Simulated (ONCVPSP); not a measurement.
# Pseudopotential generation for Pt: ONCV, PBEsol

Aim: build the potential from the settings below, then test how well it stands in for the atom: other configurations, scattering, ghost states and the plane-wave cutoff that it needs.

The numbers are computed with ONCVPSP 4.0.1.1 (patched build) (PBEsol, scalar-relativistic, spin-unpolarised reference atom).

**1. The design**

Typed settings, in words:

| Quantity | Value |
| --- | --- |
| element | platinum (Pt, Z = 78) |
| type | optimised norm-conserving Vanderbilt (ONCV) |
| frozen core | [Kr] 4d10 4f14 |
| valence charge | 18 |
| reference configuration | 5s2 5p6 5d10 |
| partial waves | 5s: rc 1.50 bohr, ncon 4, nbas 8, qcut 10.6 1/bohr, 1 projector; 5p: rc 1.10 bohr, ncon 4, nbas 9, qcut 6.4 1/bohr, 2 projectors, debl 1 Ha; 5d: rc 1.55 bohr, ncon 4, nbas 7, qcut 5.8 1/bohr, 2 projectors, debl 2.4 Ha |
| local potential | polynomial inside 0.80 bohr (lpopt 5, dvloc0 2 Ha) |
| core correction | not asked for |

The nodes and maxima of the atom's own shells, from an earlier all-electron run, set the scale for the radii.

All-electron outer shells of the reference configuration (PBEsol, scalar-relativistic, ld1.x):

| shell | level (eV) | outermost node (bohr) | outermost maximum (bohr) |
| --- | --- | --- | --- |
| 4f | -67.64 | – | 0.38 |
| 5p | -53.75 | 0.53 | 0.98 |
| 6s | -4.91 | 1.15 | 2.44 |
| 5d | -4.48 | 0.57 | 1.28 |
| 6p | -0.48 | 1.37 | 3.93 |

**2. Generating the potential**

Input file Pt.dat:

```
# ATOM AND REFERENCE CONFIGURATION
# atsym  z   nc   nv     iexc    psfile
  Pt 78.00   10    3  -116133      upf
#
#   n    l    f
    1    0    2.00
    2    0    2.00
    2    1    6.00
    3    0    2.00
    3    1    6.00
    3    2   10.00
    4    0    2.00
    4    1    6.00
    4    2   10.00
    4    3   14.00
    5    0    2.00
    5    1    6.00
    5    2   10.00
#
# PSEUDOPOTENTIAL AND OPTIMIZATION
# lmax
    2
#
#   l,   rc,      ep,       ncon, nbas, qcut
    0    1.50    0.00    4    8   10.60
    1    1.10    0.00    4    9    6.40
    2    1.55    0.00    4    7    5.80
#
# LOCAL POTENTIAL
# lloc, lpopt,  rc(5),   dvloc0
    4    5    0.80    2.00
#
# VANDERBILT-KLEINMAN-BYLANDER PROJECTORs
# l, nproj, debl
    0    1    0.70
    1    2    1.00
    2    2    2.40
#
# MODEL CORE CHARGE
# icmod, fcfact, rcfact
    0    0.00    0.00
#
# LOG DERIVATIVE ANALYSIS
# epsh1, epsh2, depsh
   -5.00    5.00    0.04
#
# OUTPUT GRID
# rlmax, drl
    6.00    0.01
#
# TEST CONFIGURATIONS
# ncnf
    4
# nvcnf
#   n    l    f
    4
    5    0    2.00
    5    1    6.00
    5    2    9.00
    6    0    1.00
#
    3
    5    0    2.00
    5    1    6.00
    5    2    9.00
#
    3
    5    0    2.00
    5    1    6.00
    5    2    8.00
#
    4
    5    0    2.00
    5    1    6.00
    5    2    9.00
    6    0    0.50
#
```

The run is started by

```
$ oncvpsp.x < Pt.dat > Pt.out
```

What the program wrote to Pt.out (without the consistency checks and plot data):

```text
ONCVPSP  (Optimized Norm-Conservinng Vanderbilt PSeudopotential)
scalar-relativistic version 4.0.1.1, modified

#   n    l    f        energy (Ha)
    1    0    2.00    -2.8814752E+03
    2    0    2.00    -5.0612862E+02
    2    1    6.00    -4.3861935E+02
    3    0    2.00    -1.1880858E+02
    3    1    6.00    -9.9153741E+01
    3    2   10.00    -7.7846489E+01
    4    0    2.00    -2.5445739E+01
    4    1    6.00    -1.9000612E+01
    4    2   10.00    -1.1178549E+01
    4    3   14.00    -2.4859300E+00
    5    0    2.00    -3.6548822E+00
    5    1    6.00    -1.9751146E+00
    5    2   10.00    -1.6459279E-01

Reference configufation results
  iterations    28
  all-electron total energy (Ha)   -1.84083649D+04

Begin loop to  construct optimized pseudo wave functions
and semi-local pseudopoentials for all angular momenta

Calculating optimized projector #   1

 for l=   0

    Fraction of norm inside rc  0.945814
    Optimizing pswf for qcut=  10.59 a_B^-1,  ecut=  56.09 Ha
    Residual kinetic energy error=  4.48D-08 Ha

    Energy error per electron        Cutoff
         Ha          eV             Ha
         0.01000     0.27211       26.86
         0.00100     0.02721       33.86
         0.00010     0.00272       39.81
         0.00001     0.00027       44.82

WARNING wellstate: negative energy specified for n= 6 l=  1
WARNING scattering state with energy  0.25000000
WARNING will be used for the first projector

   Wellstate for l =  1  n =  6
     eigenvalue =   0.2500
     asymptotic potential =   0.7500
     half-point radius =  3.9889

Calculating optimized projector #   1

 for l=   1

    Fraction of norm inside rc  0.532266
    Optimizing pswf for qcut=   6.39 a_B^-1,  ecut=  20.42 Ha
    Residual kinetic energy error=  2.45D-02 Ha

    Energy error per electron        Cutoff
         Ha          eV             Ha
         0.01000     0.27211       41.87
         0.00100     0.02721      201.58
         0.00010     0.00272      234.70
         0.00001     0.00027      309.28

Calculating optimized projector #   2

 for l=   1

    Fraction of norm inside rc  0.048108
    Optimizing pswf for qcut=   6.39 a_B^-1,  ecut=  20.42 Ha
    Residual kinetic energy error=  4.19D-03 Ha

    Energy error per electron        Cutoff
         Ha          eV             Ha
         0.01000     0.27211        9.91
         0.00100     0.02721       44.25
         0.00010     0.00272      234.36
         0.00001     0.00027      296.82

   Wellstate for l =  2  n =  7
     eigenvalue =   2.2354
     asymptotic potential =   2.7354
     half-point radius =  3.7995

Calculating optimized projector #   1

 for l=   2

    Fraction of norm inside rc  0.482611
    Optimizing pswf for qcut=   5.81 a_B^-1,  ecut=  16.87 Ha
    Residual kinetic energy error=  2.24D-03 Ha

    Energy error per electron        Cutoff
         Ha          eV             Ha
         0.01000     0.27211       14.11
         0.00100     0.02721       19.08
         0.00010     0.00272       55.31
         0.00001     0.00027       69.18

Calculating optimized projector #   2

 for l=   2

    Fraction of norm inside rc  0.083433
    Optimizing pswf for qcut=   5.81 a_B^-1,  ecut=  16.87 Ha
    Residual kinetic energy error=  2.62D-03 Ha

    Energy error per electron        Cutoff
         Ha          eV             Ha
         0.01000     0.27211       14.31
         0.00100     0.02721       18.63
         0.00010     0.00272       31.73
         0.00001     0.00027       59.20

Construct Vanderbilt / Kleinmman-Bylander projectors

B matrix Hermiticity error, ll=   1
   1   2    3.4624E-04

  Orthonormal projector coefficients  2.8234E+01  9.8303E+00

B matrix Hermiticity error, ll=   2
   1   2   -2.7395E-04

  Orthonormal projector coefficients  1.2355E+01  1.3473E+00

Pseudoatom total energy -119.925620

Diagnostic tests using Vanderbilt-Kleinman-Bylander pseudopotentials
  1 or more projectors used as specified by nproj input data

   l    rcore       rmatch      e in        delta e   norm test  slope test

   0   1.5028013   1.5484296  -3.6548822   0.0000019   1.0000032   0.9999904

   1   1.1010488   1.1344790  -1.9751146  -0.0000424   1.0002093   1.0002665
   1   1.1010488   1.1344790   0.2500000   0.0000010   1.0005826   1.0005826

   2   1.5577201   1.6050159  -0.1645928   0.0000024   1.0000889   1.0001039
   2   1.5577201   1.6050159   2.2354072   0.0000151   1.0004361   1.0004361

 Testing for bound ghosts
   n   l    E NL Schr. Eq   E Basis Diag.   E Cutoff

       0                      -13.147758     84.36  WARNING - GHOST(-)
   1   0       -3.654880       -3.654876     84.36

   2   1       -1.975157       -1.973698    325.30

   3   2       -0.164590       -0.155631    106.16

 Testing for highly-localized positive-energy ghosts
       l    <radius>/rc     E Basis Diag.   E Cutoff

       1        0.744192        8.594955    325.30  WARNING - GHOST(+)

Test configuration 0

   n   l     f        eae           eps        diff
   1   0  2.0000-2881.47523302
   2   0  2.0000 -506.12861539
   2   1  6.0000 -438.61935356
   3   0  2.0000 -118.80858101
   3   1  6.0000  -99.15374137
   3   2 10.0000  -77.84648870
   4   0  2.0000  -25.44573911
   4   1  6.0000  -19.00061163
   4   2 10.0000  -11.17854906
   4   3 14.0000   -2.48593000
   5   0  2.0000   -3.65488223   -3.65488038    1.85D-06
   5   1  6.0000   -1.97511461   -1.97515697   -4.24D-05
   5   2 10.0000   -0.16459279   -0.16459038    2.41D-06

    Total energies and differences
      AE_ref= -1.84083649D+04  AE_tst= -1.84083649D+04  dif=  0.00D+00
      PS_ref= -1.19925620D+02  PS_tst= -1.19925620D+02  dif=  2.27D-13
      PSP excitation error= -2.27D-13

Test configuration 1

psatom: WARNING lschvkbb convergence error n,l,iter=   2   0   2
ea(ii),et,emin,emax -4.738543E-01 -5.212397E-01 -5.212397E-01 -5.212397E-01
run_config: WARNING for fully non-local PS atom, stg. 2
 WARNING no output for configuration 2

Test configuration 2

   n   l     f        eae           eps        diff
   1   0  2.0000-2881.86673913
   2   0  2.0000 -506.52089190
   2   1  6.0000 -439.01158163
   3   0  2.0000 -119.20092683
   3   1  6.0000  -99.54608393
   3   2 10.0000  -78.23886955
   4   0  2.0000  -25.83826087
   4   1  6.0000  -19.39316677
   4   2 10.0000  -11.57116292
   4   3 14.0000   -2.87853606
   5   0  2.0000   -4.04671639   -4.04668174    3.47D-05
   5   1  6.0000   -2.36403297   -2.36408983   -5.69D-05
   5   2  9.0000   -0.52674491   -0.52676948   -2.46D-05

    Total energies and differences
      AE_ref= -1.84083649D+04  AE_tst= -1.84080255D+04  dif=  3.39D-01
      PS_ref= -1.19925620D+02  PS_tst= -1.19586198D+02  dif=  3.39D-01
      PSP excitation error=  1.03D-05

Test configuration 3

   n   l     f        eae           eps        diff
   1   0  2.0000-2882.33884948
   2   0  2.0000 -506.99434441
   2   1  6.0000 -439.48499977
   3   0  2.0000 -119.67335340
   3   1  6.0000 -100.01850527
   3   2 10.0000  -78.71152594
   4   0  2.0000  -26.31018571
   4   1  6.0000  -19.86507240
   4   2 10.0000  -12.04307914
   4   3 14.0000   -3.35007526
   5   0  2.0000   -4.51390262   -4.51401905   -1.16D-04
   5   1  6.0000   -2.82493968   -2.82515257   -2.13D-04
   5   2  8.0000   -0.95216220   -0.95227783   -1.16D-04

    Total energies and differences
      AE_ref= -1.84083649D+04  AE_tst= -1.84072906D+04  dif=  1.07D+00
      PS_ref= -1.19925620D+02  PS_tst= -1.18851173D+02  dif=  1.07D+00
      PSP excitation error= -1.45D-04

Test configuration 4

psatom: WARNING lschvkbb convergence error n,l,iter=   2   0   2
ea(ii),et,emin,emax -4.738543E-01 -5.212397E-01 -5.212397E-01 -5.212397E-01
run_config: WARNING for fully non-local PS atom, stg. 2
 WARNING no output for configuration 5
```

It took 5.4 s on 1 thread of Neoverse-N1, shared host.

The projector energies used in the p channel were -1.975, 0.250 Ha; the program set a typed value aside.

All-electron and pseudo partial waves u(r) = r·R(r), from the program's wave files:

```
r (bohr)    5p AE   5p PS    5s AE   5s PS
   0.078   0.0447  0.0117  -0.0413  0.0207
   0.155   0.3712  0.0505   0.4340  0.0609
   0.232  -0.1366  0.1183  -0.2061  0.1355
   0.310  -0.5456  0.2067  -0.6580  0.2521
   0.388  -0.5527  0.3077  -0.5595  0.4058
   0.465  -0.2871  0.4239  -0.1483  0.5809
   0.542   0.0786  0.5547   0.3274  0.7606
   0.620   0.4359  0.6849   0.7342  0.9266
   0.698   0.7240  0.8017   1.0148  1.0582
   0.775   0.9252  0.9114   1.1702  1.1428
   0.852   1.0484  1.0160   1.2266  1.1780
   0.930   1.1060  1.0906   1.2091  1.1652
   1.008   1.1118  1.1096   1.1425  1.1123
   1.085   1.0811  1.0808   1.0484  1.0311
   1.162   1.0261  1.0259   0.9409  0.9328
   1.240   0.9553  0.9551   0.8289  0.8259
   1.318   0.8767  0.8765   0.7203  0.7196
   1.395   0.7966  0.7965   0.6205  0.6204
   1.472   0.7176  0.7174   0.5301  0.5301
   1.550   0.6409  0.6408   0.4488  0.4488
   1.628   0.5691  0.5690   0.3778  0.3778
   1.705   0.5037  0.5036   0.3172  0.3172
   1.782   0.4441  0.4440   0.2653  0.2653
   1.860   0.3896  0.3895   0.2207  0.2207
   1.938   0.3409  0.3408   0.1831  0.1831
   2.015   0.2980  0.2980   0.1518  0.1518
```

**3. Transferability, from the output's test configurations**

2 tests gave no usable energy difference (5s2 5p6 5d9 6s1; 5s2 5p6 5d9 6s0.5).

Energies count from the reference configuration 5s2 5p6 5d10; the error is all-electron less pseudo.

```csv
valence configuration,charge,ΔE all-electron (eV),error AE − PS (meV)
5s2 5p6 5d9,+1,9.236,+0.3
5s2 5p6 5d8,+2,29.233,-3.9
```

**4. Does it scatter like the atom?**

Taken from the files of the generation run. The phase is arctan(r·R′/R) of the radial function R, unwrapped, with energies in Ha. A pole is an energy at which the radial function vanishes at the test radius. The pseudo phase is shifted by a multiple of π to meet the all-electron one at the reference energy. Levels narrower than the energy grid can be missing from the poles. The last column is the largest difference on the grid between −0.5 and +0.5 Ha.

| channel | radius (bohr) | reference (Ha) | poles AE | poles PS | window around the reference with phases within 0.05 rad (Ha) | largest difference near zero (rad) |
| --- | --- | --- | --- | --- | --- | --- |
| s | 1.52 | -3.65 | -3.07 | -3.07 | below 0.2 | 0.060 |
| p | 1.11 | -1.98 | 3.66 | 3.63 | the whole range | 0.000 |
| d | 1.58 | -0.16 | 1.80 | 1.80 | the whole range | 0.000 |

Phases (rad) along the scan:

```
E (Ha)    s AE    s PS    p AE    p PS
 -4.96   0.908   0.904   0.541   0.539
 -4.48   0.298   0.290   0.303   0.302
 -4.00  -0.967  -0.969   0.000  -0.001
 -3.52  -1.417  -1.417  -0.329  -0.330
 -3.04  -1.577  -1.578  -0.623  -0.623
 -2.56  -1.666  -1.667  -0.850  -0.850
 -2.08  -1.730  -1.733  -1.015  -1.015
 -1.60  -1.786  -1.792  -1.136  -1.136
 -1.12  -1.844  -1.854  -1.226  -1.226
 -0.64  -1.911  -1.928  -1.294  -1.294
 -0.16  -1.998  -2.029  -1.349  -1.349
  0.32  -2.122  -2.182  -1.393  -1.393
  0.80  -2.319  -2.446  -1.429  -1.429
  1.28  -2.654  -2.914  -1.461  -1.461
  1.76  -3.174  -3.530  -1.488  -1.488
  2.24  -3.700  -3.979  -1.512  -1.512
  2.72  -4.042  -4.227  -1.533  -1.534
  3.20  -4.241  -4.371  -1.553  -1.554
  3.68  -4.363  -4.463  -1.571  -1.573
  4.16  -4.445  -4.527  -1.589  -1.591
  4.64  -4.503  -4.575  -1.606  -1.608
```

**5. Convergence and ghost test**

From the same output: the cutoffs (Ha) at which the residual kinetic energy of the hardest occupied pseudo-wave falls to 1 and 0.1 mHa per electron are 202 Ha and 235 Ha.

The program's own ghost test: GHOST(-) flagged for s at -357.8 eV; GHOST(+) flagged for p at 233.9 eV.

Cutoff (Ha) at which the first wave of each channel reaches a given error (Ha per electron):

```
  error     s      p     d
1.0e-02  26.9   41.9  14.1
3.2e-03  30.5  126.2  16.2
1.0e-03  33.9  201.6  19.1
3.2e-04  37.0  220.7  31.3
1.0e-04  39.8  234.7  55.3
3.2e-05  42.4  276.7  63.5
1.0e-05  44.8  309.3  69.2
```

**6. Summary of results**

| quantity | value |
| --- | --- |
| cutoffs for 1 and 0.1 mHa per electron, occupied waves | 202 Ha and 235 Ha |
| bound ghosts | s at -357.77 eV |
| GHOST(+) flags | p at 234 eV |
| largest test error (AE − PS) | -3.9 meV, for 5s2 5p6 5d8 (2 tests unsolved) |
| largest phase difference near zero energy, channels read | 0.060 rad |
| projector energies reset by the program | p: -1.975, 0.250 Ha |

In words: It has a bound ghost (s), a state that the atom doesn't have, and that rules the file out. By total energies transferability is very good where solved: the largest error is 3.9 meV on 29.2 eV, for 5s2 5p6 5d8. Atomic tests can pass in spite of a ghost, since they solve only for the levels asked. Of the tests 2 gave no usable energy difference, which is a warning in itself. It counts as very hard, with 202 Ha needed at the looser tolerance. At the looser tolerance the 5p wave is the slowest; 5s needs 34 Ha. Of the channels read, s scatters worst near zero energy, by up to 0.06 rad. The program also flags highly localised states, GHOST(+) (p). 
